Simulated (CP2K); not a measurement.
**GeSe (Germanium monoselenide) at HF/3-21G**

Aim: the vertical ionisation energy of GeSe (Germanium monoselenide) at HF/3-21G, from 2 runs. 

The results are computed with CP2K 2026.2.

13 further runs of the same task are left out: 11 that didn't finish, 2 set aside as unsound or not needed.

## Step 1: The molecule

GeSe has 2 atoms, charge 0, and is taken as a singlet. SMILES: `[Ge-]#[Se+]`. Geometry: the measured bond length.

Bond lengths: Ge1–Se2 2.135 Å.

## Step 2: The energy at HF/3-21G

gas.inp

```
&GLOBAL
  PROJECT_NAME gas
  RUN_TYPE ENERGY
  PRINT_LEVEL MEDIUM
&END GLOBAL

&FORCE_EVAL
  METHOD Quickstep
  &DFT
    BASIS_SET_FILE_NAME ./3_21g.basis
    POTENTIAL_FILE_NAME POTENTIAL
    CHARGE 0
    MULTIPLICITY 1
    ! Quickstep
    &QS
      METHOD GAPW
      EPS_DEFAULT 1.0E-10
    &END QS
    ! real-space grids
    &MGRID
      CUTOFF 280
      REL_CUTOFF 50
      NGRIDS 4
    &END MGRID
    ! no periodic images
    &POISSON
      PERIODIC NONE
      POISSON_SOLVER MULTIPOLE
    &END POISSON
    ! SCF settings
    &SCF
      SCF_GUESS ATOMIC
      EPS_SCF 1.0E-07
      MAX_SCF 100
      ADDED_MOS 10
      &DIAGONALIZATION
        ALGORITHM STANDARD
      &END DIAGONALIZATION
      &MIXING
        METHOD DIRECT_P_MIXING
        ALPHA 0.4
      &END MIXING
    &END SCF
    ! exchange and correlation
    &XC
      &XC_FUNCTIONAL NONE
      &END XC_FUNCTIONAL
      ! exact exchange
      &HF
        FRACTION 1
        &SCREENING
          EPS_SCHWARZ 1.0E-10
          SCREEN_ON_INITIAL_P F
        &END SCREENING
        &INTERACTION_POTENTIAL
          POTENTIAL_TYPE COULOMB
        &END INTERACTION_POTENTIAL
        &MEMORY
          MAX_MEMORY 1050
        &END MEMORY
      &END HF
    &END XC
    ! extra output
    &PRINT
      &MOMENTS
        PERIODIC F
        REFERENCE COM
        MAX_MOMENT 1
      &END MOMENTS
      &MO ON
        ENERGIES T
        OCCUPATION_NUMBERS T
        NDIGITS 6
        &EACH
          QS_SCF 0
        &END EACH
        ADD_LAST NUMERIC
      &END MO
      &LOWDIN ON
      &END LOWDIN
      &HIRSHFELD OFF
      &END HIRSHFELD
    &END PRINT
  &END DFT
  &SUBSYS
    ! box in angstrom
    &CELL
      ABC [angstrom] 7 7 9.1
      PERIODIC NONE
    &END CELL
    &COORD
      Ge     0.000000     0.000000     0.000000
      Se     0.000000     0.000000     2.134629
    &END COORD
    &TOPOLOGY
      &CENTER_COORDINATES
      &END CENTER_COORDINATES
    &END TOPOLOGY
    &KIND Ge
      BASIS_SET 3-21G
      POTENTIAL ALL
      LEBEDEV_GRID 194
      RADIAL_GRID 100
    &END KIND
    &KIND Se
      BASIS_SET 3-21G
      POTENTIAL ALL
      LEBEDEV_GRID 194
      RADIAL_GRID 100
    &END KIND
  &END SUBSYS
&END FORCE_EVAL
```

On the command line:

```console
OMP_NUM_THREADS=1 cp2k.psmp -i gas.inp -o gas.out
```

Standard output:

```text
CP2K| version string:                                       CP2K version 2026.2
 CP2K| Input file name                                                   gas.inp

 GLOBAL| Basis set file name                                       ./3_21g.basis
 GLOBAL| Potential file name                                           POTENTIAL
 GLOBAL| Coordinate file name                                      __STD_INPUT__
 GLOBAL| Method name                                                        CP2K
 GLOBAL| Project name                                                        gas
 GLOBAL| Run type                                                         ENERGY
 GLOBAL| FFT library                                                       FFTW3
 GLOBAL| Diagonalization library                                       ScaLAPACK
 GLOBAL| Global print level                                               MEDIUM
 GLOBAL| Total number of message passing processes                             1
 GLOBAL| Number of threads for this process                                    1
 GLOBAL| CPU model name                                                  UNKNOWN

 CELL| Volume [angstrom^3]:                                           445.900000
 CELL| Vector a [angstrom]:       7.000     0.000     0.000   |a| =     7.000000
 CELL| Vector b [angstrom]:       0.000     7.000     0.000   |b| =     7.000000
 CELL| Vector c [angstrom]:       0.000     0.000     9.100   |c| =     9.100000
 CELL| Angle (b,c), alpha [degree]:                                    90.000000
 CELL| Angle (a,c), beta  [degree]:                                    90.000000
 CELL| Angle (a,b), gamma [degree]:                                    90.000000
 CELL| Numerically orthorhombic:                                             YES
 CELL| Periodicity                                                          NONE

 GENERATE|  Preliminary Number of Bonds generated:                             0
 GENERATE|  Achieved consistency in connectivity generation.

 PW_GRID| Information for grid number                                          1
 PW_GRID| Cutoff [a.u.]                                                     38.4
 PW_GRID| spherical cutoff:                                                   NO
 PW_GRID|   Bounds   1              0      49                Points:          50
 PW_GRID|   Bounds   2              0      49                Points:          50
 PW_GRID|   Bounds   3              0      49                Points:          50
 PW_GRID| Volume element (a.u.^3)  0.2407E-01     Volume (a.u.^3)      3009.0824
 PW_GRID| Grid span                                                    HALFSPACE

 DFT| Spin restricted Kohn-Sham (RKS) calculation                            RKS
 DFT| Multiplicity                                                             1
 DFT| Number of spin states                                                    1
 DFT| Charge                                                                   0
 DFT| Self-interaction correction (SIC)                                       NO
 DFT| Cutoffs: density                                              1.000000E-10
 DFT|          gradient                                             1.000000E-10
 DFT|          tau                                                  1.000000E-10
 DFT|          cutoff_smoothing_range                               0.000000E+00
 DFT| XC density smoothing                                                  NONE
 DFT| XC derivatives                                                          PW

 FUNCTIONAL| NO EXCHANGE-CORRELATION FUNCTIONAL USED.

 QS| Method:                                                                GAPW
 QS| Density plane wave grid type                        NON-SPHERICAL FULLSPACE
 QS| Number of grid levels:                                                    4
 QS| Density cutoff [a.u.]:                                                140.0
 QS| Multi grid cutoff [a.u.]: 1) grid level                               140.0
 QS|                           2) grid level                                46.7
 QS|                           3) grid level                                15.6
 QS|                           4) grid level                                 5.2
 QS| Grid level progression factor:                                          3.0
 QS| Relative density cutoff [a.u.]:                                        25.0
 QS| Interaction thresholds: eps_pgf_orb:                                1.0E-05
 QS|                         eps_filter_matrix:                          0.0E+00
 QS|                         eps_core_charge:                            1.0E-12
 QS|                         eps_rho_gspace:                             1.0E-10
 QS|                         eps_rho_rspace:                             1.0E-10
 QS|                         eps_gvg_rspace:                             1.0E-05
 QS|                         eps_ppl:                                    1.0E-02
 QS|                         eps_ppnl:                                   1.0E-07
 QS| GAPW|      One center basis from orbital basis primitives
 QS| GAPW|                   eps_fit:                                    1.0E-04
 QS| GAPW|                   eps_iso:                                    1.0E-12
 QS| GAPW|                   eps_svd:                                    1.0E-08
 QS| GAPW|                   eps_cpc:                                    1.0E-10
 QS| GAPW|   atom-r-grid: quadrature:                                     GC_LOG
 QS| GAPW|      atom-s-grid:  max l :                                          4
 QS| GAPW|      max_l_rho0 :                                                   2

 ATOMIC KIND INFORMATION
[... 151 lines left out ...]
  Step     Update method      Time    Convergence         Total energy    Change
[... 1 line left out ...]
  Decoupling Energy:                                               0.0000231694
[... 2 lines left out ...]
  Decoupling Energy:                                               0.0005113054
[... 1 line left out ...]
  Decoupling Energy:                                               0.0006160542
[... 1 line left out ...]
  Decoupling Energy:                                               0.0005737056
[... 1 line left out ...]
  Decoupling Energy:                                               0.0005244767
[... 1 line left out ...]
  Decoupling Energy:                                               0.0004059080
[... 1 line left out ...]
  Decoupling Energy:                                               0.0003858411
[... 1 line left out ...]
  Decoupling Energy:                                               0.0004211348
[... 1 line left out ...]
  Decoupling Energy:                                               0.0004161847
[... 1 line left out ...]
  Decoupling Energy:                                               0.0004168762
[... 1 line left out ...]
  Decoupling Energy:                                               0.0004171887
[... 1 line left out ...]
  Decoupling Energy:                                               0.0004171640
[... 1 line left out ...]
  Decoupling Energy:                                               0.0004171766
[... 1 line left out ...]
  Decoupling Energy:                                               0.0004171769
[... 1 line left out ...]
  Decoupling Energy:                                               0.0004171767
[... 1 line left out ...]
  Decoupling Energy:                                               0.0004171770
[... 2 lines left out ...]
  *** SCF run converged in    16 steps ***

  Electronic density on regular grids:        -25.4359635247       40.5640364753
  Core density on regular grids:               66.0000000000        0.0000000000
  Hard and soft densities (Lebedev):          -67.6686836358      -27.1046104168
  Total Rho_soft + Rho1_hard - Rho1_soft      -66.0000367438
  Total charge density (r-space):              -0.0000367438
  Total Rho_soft + Rho0_soft (g-space):        -0.0000369736

  Overlap energy of the core charge distribution:               0.00001512530124
  Self energy of the core charge distribution:              -1174.35017019940392
  Core Hamiltonian energy:                                  -3623.77783993358207
  Hartree energy:                                             112.13663725226255
  Exchange-correlation energy:                                  0.00000000000000
  Hartree-Fock Exchange energy:                              -162.89244937168866

  GAPW| Exc from hard and soft atomic rho1:                     0.00000000000000
  GAPW| local Eh = 1 center integrals:                        395.04120976214563

  Total energy:                                             -4453.84259736496551

 MO| EIGENVALUES AND OCCUPATION NUMBERS
 MO|
 MO|  Index      Eigenvalue [a.u.]        Eigenvalue [eV]             Occupation
 MO|      1            -457.920106          -12460.639785               2.000000
 MO|      2            -402.702673          -10958.097026               2.000000
 MO|      3             -60.338273           -1641.887898               2.000000
[... 39 lines of this table left out ...]
 MO|     43               0.756780              20.593032               0.000000
 MO| Sum:                                                              66.000000
 MO| E(Fermi):           -0.346713 a.u.         -9.434547 eV
 MO| Band gap:            0.367640 a.u.         10.003984 eV

 !-----------------------------------------------------------------------------!
                     Mulliken Population Analysis

 #  Atom  Element  Kind  Atomic population                           Net charge
       1     Ge       1         31.557645                              0.442355
       2     Se       2         34.442355                             -0.442355
 # Total charge                             66.000000                  0.000000

 !-----------------------------------------------------------------------------!

 LOWDIN POPULATION ANALYSIS

 #  Atom  Element  Kind  Atomic population                           Net charge
       1     Ge       1         31.785358                              0.214642
       2     Se       2         34.214642                             -0.214642
 # Total charge                             66.000000                  0.000000

 ELECTRIC/MAGNETIC MOMENTS
  Reference Point [Bohr]              6.61404147      6.61404147      8.68233709
  Charges
    Electronic=    -66.00000000    Core=    66.00000000    Total=     0.00000000
  Dipoles are based on the traditional operator.
  Dipole moment [Debye]
    X=  0.2740506E-08 Y=  0.2740484E-08 Z= -0.2651989E+01  Total=      2.6519892

 ENERGY| Total FORCE_EVAL ( QS ) energy [hartree]          -4453.842597364965513

 MEMORY| Estimated peak process memory [MiB]                                 324

 -------------------------------------------------------------------------------
 ----                             MULTIGRID INFO                            ----
 -------------------------------------------------------------------------------
 count for grid        1:           8978          cutoff [a.u.]          140.00
 count for grid        2:            258          cutoff [a.u.]           46.67
 count for grid        3:            217          cutoff [a.u.]           15.56
 count for grid        4:             33          cutoff [a.u.]            5.19
 total gridlevel count  :           9486

 -------------------------------------------------------------------------------
 -                                                                             -
 -                                T I M I N G                                  -
 -                                                                             -
 -------------------------------------------------------------------------------
 SUBROUTINE                       CALLS  ASD         SELF TIME        TOTAL TIME
                                MAXIMUM       AVERAGE  MAXIMUM  AVERAGE  MAXIMUM
 CP2K                                 1  1.0    0.006    0.006    3.044    3.044
 qs_energies                          1  2.0    0.000    0.000    2.898    2.898
 scf_env_do_scf                       1  3.0    0.000    0.000    2.845    2.845
 scf_env_do_scf_inner_loop           16  4.0    0.001    0.001    2.845    2.845
 qs_ks_update_qs_env                 16  5.0    0.000    0.000    2.399    2.399
 rebuild_ks_matrix                   16  6.0    0.000    0.000    2.398    2.398
 qs_ks_build_kohn_sham_matrix        16  7.0    0.002    0.002    2.398    2.398
 hfx_ks_matrix                       16  8.0    0.000    0.000    1.378    1.378
 integrate_four_center               16  9.0    0.002    0.002    1.378    1.378
 fft_wrap_pw1pw2                    181  9.3    0.002    0.002    0.911    0.911
 fft_wrap_pw1pw2_140                 82 10.2    0.011    0.011    0.837    0.837
 fft3d_s                            182 11.3    0.558    0.558    0.565    0.565
 integrate_four_center_main          16 10.0    0.001    0.001    0.482    0.482
 integrate_four_center_bin           16 11.0    0.480    0.480    0.480    0.480
 calc_screening_functions             1 10.0    0.289    0.289    0.477    0.477
 -------------------------------------------------------------------------------

 -------------------------------------------------------------------------------
```

Wall time 3.3 s (1 thread of Arm Neoverse V2, shared host); peak memory 0.32 GiB.

[end of part 1 of 2]
